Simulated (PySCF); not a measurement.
# AcH5O (Ac(H)3(H2O)): the cost of one run

Program: PySCF 2.14.0. Level of theory: PBE0, Ac Stuttgart RSC 1997 with ECP60, H def2-SVP, O def2-SVP; scalar-relativistic core potentials, no spin–orbit coupling. These are calculated values, not measurements.

### Step 1. The starting structure

7 atoms, charge 0, spin multiplicity 1.

Bond lengths: Ac1–H2 2.350 Å, Ac1–H3 2.350 Å, Ac1–H4 2.350 Å, Ac1–O5 2.610 Å, O5–H6 0.970 Å, O5–H7 0.970 Å. Angles: H2–Ac1–H3 109.5°, H2–Ac1–H4 109.5°, H2–Ac1–O5 109.5°, H3–Ac1–H4 109.5°, H3–Ac1–O5 109.5°, H4–Ac1–O5 109.5°, Ac1–O5–H6 127.5°, Ac1–O5–H7 127.5°, H6–O5–H7 105.1°.

Coordinates:

```xyz
7

Ac    0.0000    0.0000    0.0000
H     1.3568    1.3568    1.3568
H    -1.3568   -1.3568    1.3568
H     1.3568   -1.3568   -1.3568
O    -1.5069    1.5069   -1.5069
H    -1.8475    2.3920   -1.3030
H    -1.8475    1.3030   -2.3920
```

Formal oxidation states: Ac +3.

### Step 2. SCF at the start, singlet

run.py (the lines that set the calculation) reads:

```python
mol = gto.M(atom='''
Ac     0.00000     0.00000     0.00000
H      1.35680     1.35680     1.35680
H     -1.35680    -1.35680     1.35680
H      1.35680    -1.35680    -1.35680
O     -1.50690     1.50690    -1.50690
H     -1.84750     2.39200    -1.30300
H     -1.84750     1.30300    -2.39200''',
    basis={'Ac': 'Stuttgart RSC 1997', 'H': 'def2-SVP', 'O': 'def2-SVP'},
    ecp={'Ac': 'Stuttgart RSC 1997'},
    charge=0, spin=0)
mf = dft.RKS(mol, xc='PBE0')
mf.grids.atom_grid = (50, 194)  # f atoms: unpruned, at least (60, 302)
mf = mf.density_fit()  # fitting sets: Ac AutoAux, H def2-universal-JKFIT, O def2-universal-JKFIT
mf.conv_tol = 1e-08; mf.max_cycle = 55
mf.kernel(dm0)  # dm0: free metal ions and neutral atoms
```

Command:

```
$ OMP_NUM_THREADS=2 python run.py
```

**Question.** How long does this run take on 2 threads of Intel Xeon Platinum 8488C (Sapphire Rapids), shared host, and how much memory does it need?

About 13 s, with a peak of 0.65 GiB.
